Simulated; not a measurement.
What each level of theory costs: C13H10, SMILES c1ccc2c(c1)Cc1ccccc12, on Neoverse N1 cores, threads left to the program

Program: an electronic-structure code. No other job shared the machine, and each run was timed once from launch to exit. Hardware: an Arm Neoverse N1 node (56 of its 64 cores, memory capped at 64 GiB); an Intel Xeon 6975P-C node (Granite Rapids, 96 cores, 192 hardware threads, 360 GiB); a node with eight NVIDIA H100 80GB cards and 96 AMD EPYC 7R13 cores; a node with four NVIDIA GB200 cards and 144 Grace (Neoverse V2) cores. System services beside the runs took up to 3 cores. Precision is the program's default, which works at lower precision where that pays. The program fits or factors the two-electron integrals of a Gaussian basis by default.

The first rung is HF.

Commands are shown without the flags for output files and display.

```
atoms           : 23
electrons       : 88
basis           : cc-pvtz
basis functions : 530
```

The input file:

```yaml
crystal:
  periodic: [false, false, false]
  atoms:
    - { symbol: C, position_ang: [3.4400, -0.0300, 0.0400] }
    - { symbol: C, position_ang: [2.9500, -1.3400, 0.0600] }
    - { symbol: C, position_ang: [1.5700, -1.6000, 0.0500] }
    # ... 19 more atoms, left out here ...
    - { symbol: H, position_ang: [-1.3900, -2.5200, 0.0300] }
basis:
  gaussian: { orbitals: cc-pvtz }
hamiltonian: { xc: hf }
```

Command for every rung:

```bash
taskset -c 8-63 dft run input.yaml --backend cpu --max-ram 64GiB
```

Lines that stand in the other rungs' inputs in place of, or beside, those above:

```yaml
# PBE
hamiltonian: { xc: pbe }
# r2SCAN
hamiltonian: { xc: r2scan }
# PBE0
hamiltonian: { xc: pbe0 }
# wB97M-V
hamiltonian: { xc: { name: wB97M-V } }
# MP2
correlation: { method: mp2 }
# (no hamiltonian line)
# RPA on PBE0
hamiltonian: { xc: pbe0 }
correlation: { method: rpa }
```

```csv
level,wall time,against HF,SCF iterations,threads,host memory (GiB)
HF,2.9 s,1.0,13,56,2.6
PBE0,3.8 s,1.3,18,56,2.8
r2SCAN,4.9 s,1.7,23,56,2.0
MP2,9.1 s,3.1,22,56,3.5
wB97M-V,9.6 s,3.3,19,56,3.8
RPA on PBE0,11 s,3.6,23,56,3.9
```

SCF iterations count the mean-field evaluations of all starts and steps, without the stability tests. Correlated methods freeze the cores.

The same inputs on other machines (Xeon 6975P-C cores, threads left to the program: dft run input.yaml --backend cpu; 1 × H100: dft run input.yaml --backend cuda --devices 1; 1 × GB200: dft run input.yaml --backend cuda --devices 1):

| level | Xeon 6975P-C cores | 1 × H100 | 1 × GB200 |
| --- | --- | --- | --- |
| HF | 1.7 s | 2.2 s | 2.1 s |
| MP2 | 4.8 s | 3.2 s | 2.9 s |
| PBE | 1.3 s | 2.6 s | 2.9 s |
| PBE0 | 1.9 s | 2.5 s | 2.5 s |
| RPA on PBE0 | 4.9 s | 4.1 s | 4.0 s |
| r2SCAN | 1.8 s | 3.0 s | 3.2 s |
| wB97M-V | 3.8 s | 3.6 s | 4.3 s |

Task: How long does PBE take on Neoverse N1 cores, threads left to the program?

Result: 2.9 s, at two digits the same as the first rung; peak host memory 1.8 GiB.
